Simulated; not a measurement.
# C5H12O (2-pentanol) at wB97M-V/6-31G(d) (spherical functions)

What is the electronic atomisation energy of C5H12O (2-pentanol) at wB97M-V/6-31G* (spherical functions)? 

The results are computed with an electronic-structure code.

37 further runs of the same task are left out: 37 set aside as unsound or not needed. Runs told in other sessions of the task aren't counted.

### 1 Starting point

C5H12O: 18 atoms, total charge 0, spin state singlet. SMILES: `CCCC(C)O`. The coordinates come from a PBE0-D4/def2-TZVP relaxation. This is one conformer, not always the lowest.

Some bond lengths: C1–C2 1.519 Å, C2–C3 1.520 Å, C3–C4 1.522 Å, C4–C5 1.511 Å, C4–O6 1.419 Å, C1–H7 1.092 Å, C1–H8 1.094 Å, C1–H9 1.094 Å, C2–H10 1.097 Å, C2–H11 1.094 Å, C3–H12 1.096 Å, C3–H13 1.099 Å, C4–H14 1.102 Å, C5–H15 1.091 Å, C5–H16 1.093 Å, C5–H17 1.091 Å. Some angles: C1–C2–C3 112.6°, C2–C3–C4 114.7°, C3–C4–C5 113.4°, C3–C4–O6 110.8°, C5–C4–O6 106.3°, C1–C2–H10 109.6°, C1–C2–H11 109.3°, C3–C2–H10 109.3°, C3–C2–H11 109.7°, C2–C1–H7 111.6°.

### 2 A single-point energy at wB97M-V/6-31G(d) (spherical functions)

Contents of molecule.yaml:

```yaml
crystal:
  periodic: [false, false, false]
  atoms:
    - {symbol: C, position_ang: [-1.011260, 2.323560, 0.036870]}
    - {symbol: C, position_ang: [-0.663540, 0.913840, 0.483510]}
    - {symbol: C, position_ang: [0.408210, 0.274130, -0.384150]}
    - {symbol: C, position_ang: [0.886710, -1.087800, 0.096660]}
    - {symbol: C, position_ang: [-0.189550, -2.148180, 0.063310]}
    - {symbol: O, position_ang: [1.943270, -1.567700, -0.720790]}
    - {symbol: H, position_ang: [-1.787470, 2.764130, 0.666550]}
    - {symbol: H, position_ang: [-0.136280, 2.978190, 0.080190]}
    - {symbol: H, position_ang: [-1.375750, 2.330480, -0.994100]}
    - {symbol: H, position_ang: [-0.323400, 0.931770, 1.525780]}
    - {symbol: H, position_ang: [-1.566830, 0.296130, 0.468850]}
    - {symbol: H, position_ang: [0.050000, 0.171700, -1.415380]}
    - {symbol: H, position_ang: [1.275450, 0.948070, -0.423340]}
    - {symbol: H, position_ang: [1.244420, -0.982250, 1.134110]}
    - {symbol: H, position_ang: [0.228800, -3.112940, 0.354670]}
    - {symbol: H, position_ang: [-0.595470, -2.242090, -0.947390]}
    - {symbol: H, position_ang: [-1.004250, -1.906330, 0.747590]}
    - {symbol: H, position_ang: [2.616940, -0.884720, -0.772930]}
basis:
  gaussian: {orbitals: 6-31G_st_-spherical.json}
hamiltonian: {xc: {name: wB97M-V}}
accuracy: high
output: {orbitals: {seedname: orbitals}}
```

The basis set 6-31G* is read from a file made from the Basis Set Exchange's data (not shown).

The run is started by

```bash
dft run molecule.yaml --threads 1 --pin off --max-ram 3480MiB --events-out events.jsonl --progress --plain --runs-dir runs
```

What it wrote:

```text
Warning: RAYON_NUM_THREADS=1 ignored (pool sized by the plan → 1); use --threads N
Functional definition: wB97M-V
  name "wB97M-V"
  parameter omega = 0.3/bohr
  parameter cx = 0.15
  parameter cx01 = 1.007
  parameter cx10 = 0.259
  parameter css00 = 0.443
  parameter css04 = -1.437
  parameter css10 = -4.535
  parameter css20 = -3.390
  parameter css43 = 4.278
  parameter cos00 = 1.000
  parameter cos10 = 1.358
  parameter cos20 = 2.924
  parameter cos21 = -8.812
  parameter cos60 = -1.390
  parameter cos61 = 9.142
  parameter b = 6.0
  parameter c = 0.01
  gx(w, u) = 1 - cx + cx01*u + cx10*w
  gss(w, u) = css00 + css04*u^4 + css10*w + css20*w^2 + css43*w^4*u^3
  gos(w, u) = cos00 + cos10*w + (cos20 + cos21*u)*w^2 + (cos60 + cos61*u)*w^6
  exchange = spin_sum(e_x_unif_sr(omega)*gx(b97_w, b97_u_x)) + cx*exact_x_sr(omega) + exact_x_lr(omega)
  correlation = spin_sum(e_c_pw_mod_same_spin*gss(b97_w, b97_u_same))
      + integral(e_c_pw_mod_opposite_spin*gos(b97_w_opposite, b97_u_opposite)) + vv10(b, c)
2812 factors; integrals over basis functions are off by at most 1.0e-8 eV
462 factors; integrals over basis functions are off by at most 1.8e-9 eV
mean field evaluation 1: about -7418.7192 eV, gradient 4.8e1 eV
mean field evaluation 2: about -7420.7745 eV, gradient 3.9e1 eV
mean field evaluation 4: about -7423.5934 eV, gradient 1.8e0 eV
mean field evaluation 8: about -7423.8664 eV, gradient 9.8e-2 eV
mean field evaluation 16: about -7423.8665 eV, gradient 2.9e-5 eV
mean field -7423.86646994 eV, -272.8220606928 hartree, gradient 4.5e-8 eV, S^2 0.000000; 0 other end points of the search recorded, 0 dependent functions left out
reference -7423.86647383 eV, -272.8220608359 hartree; 25, 25 occupied and 83, 83 virtual orbitals, 2812 factors
Total energy: -7423.86647383 eV, -272.8220608359 hartree
```

Wall time 2.4 min (1 thread of Intel Xeon Platinum 8259CL at 2.50GHz (Skylake/Cascade Lake), shared host); peak memory 0.91 GiB.

### 3 The C atom, same level

Contents of job.yaml:

```yaml
crystal:
  periodic: [false, false, false]
  atoms:
    - {symbol: C, position_ang: [0.000000, 0.000000, 0.000000]}
basis:
  gaussian: {orbitals: 6-31G_st_-spherical.json}
magnetization: {spin_polarized: true, initial_magnetization: 2}
hamiltonian: {xc: {name: wB97M-V}}
accuracy: high
```

The basis set 6-31G* is read from a file made from the Basis Set Exchange's data (not shown).

The run is started by

```bash
dft run job.yaml --threads 1 --pin off --max-ram 3480MiB --events-out events.jsonl --progress --plain --runs-dir runs
```

What it wrote (excerpt; [...] marks lines left out):

```text
Warning: RAYON_NUM_THREADS=1 ignored (pool sized by the plan → 1); use --threads N
[... 2 set-up lines as earlier in the session ...]
[...]
  gx(w, u) = 1 - cx + cx01*u + cx10*w
  gss(w, u) = css00 + css04*u^4 + css10*w + css20*w^2 + css43*w^4*u^3
  gos(w, u) = cos00 + cos10*w + (cos20 + cos21*u)*w^2 + (cos60 + cos61*u)*w^6
[...]
      + integral(e_c_pw_mod_opposite_spin*gos(b97_w_opposite, b97_u_opposite)) + vv10(b, c)
96 factors; integrals over basis functions are off by at most 1.1e-9 eV
55 factors; integrals over basis functions are off by at most 1.7e-9 eV
[...]
mean field -1029.42127305 eV, -37.8305340177 hartree, gradient 5.1e-8 eV, S^2 2.001150; 0 other end points of the search recorded, 0 dependent functions left out
reference -1029.42127462 eV, -37.8305340753 hartree; 4, 2 occupied and 10, 12 virtual orbitals, 96 factors
Total energy: -1029.42127462 eV, -37.8305340753 hartree
```

Wall time 2 s (1 thread of Intel Xeon Platinum 8259CL at 2.50GHz (Skylake/Cascade Lake), shared host); peak memory 0.17 GiB.

### 4 The H atom, same level

Contents of input.yaml:

```yaml
crystal:
  periodic: [false, false, false]
  atoms:
    - {symbol: H, position_ang: [0.000000, 0.000000, 0.000000]}
basis:
  gaussian: {orbitals: "6-31G*"}
magnetization: {spin_polarized: true, initial_magnetization: 1}
hamiltonian: {xc: {name: wB97M-V}}
accuracy: high
```

Run the same way, it converges to -0.49108 Eh (log not shown).

### 5 The O atom

Contents of input.yaml:

```yaml
crystal:
  periodic: [false, false, false]
  atoms:
    - {symbol: O, position_ang: [0.000000, 0.000000, 0.000000]}
basis:
  gaussian:
    orbitals: 6-31G_st_-spherical.json
magnetization:
  spin_polarized: true
  initial_magnetization: 2
hamiltonian:
  xc: {name: wB97M-V}
accuracy: high
```

The basis set 6-31G* is read from a file made from the Basis Set Exchange's data (not shown).

Run the same way, it converges to -75.04079 Eh (log not shown).

### 6 What came out

At wB97M-V/6-31G* (spherical functions):

| quantity | value |
| --- | --- |
| molecule: total energy | -272.82206 Eh |
| molecule: HOMO energy | -9.71 eV |
| molecule: LUMO energy | 4.44 eV |
| molecule: HOMO–LUMO gap | 14.15 eV |
| C atom: total energy | -37.83053 Eh |
| C atom: ⟨S²⟩ | 2.001 |
| H atom: total energy | -0.49108 Eh |
| H atom: ⟨S²⟩ | 0.750 |
| O atom: total energy | -75.04079 Eh |
| O atom: ⟨S²⟩ | 2.003 |
| electronic atomisation energy | 74.440 eV |

Taking the molecule apart into free atoms costs 74.44 eV (7182 kJ/mol), before zero-point energy and without spin-orbit coupling.
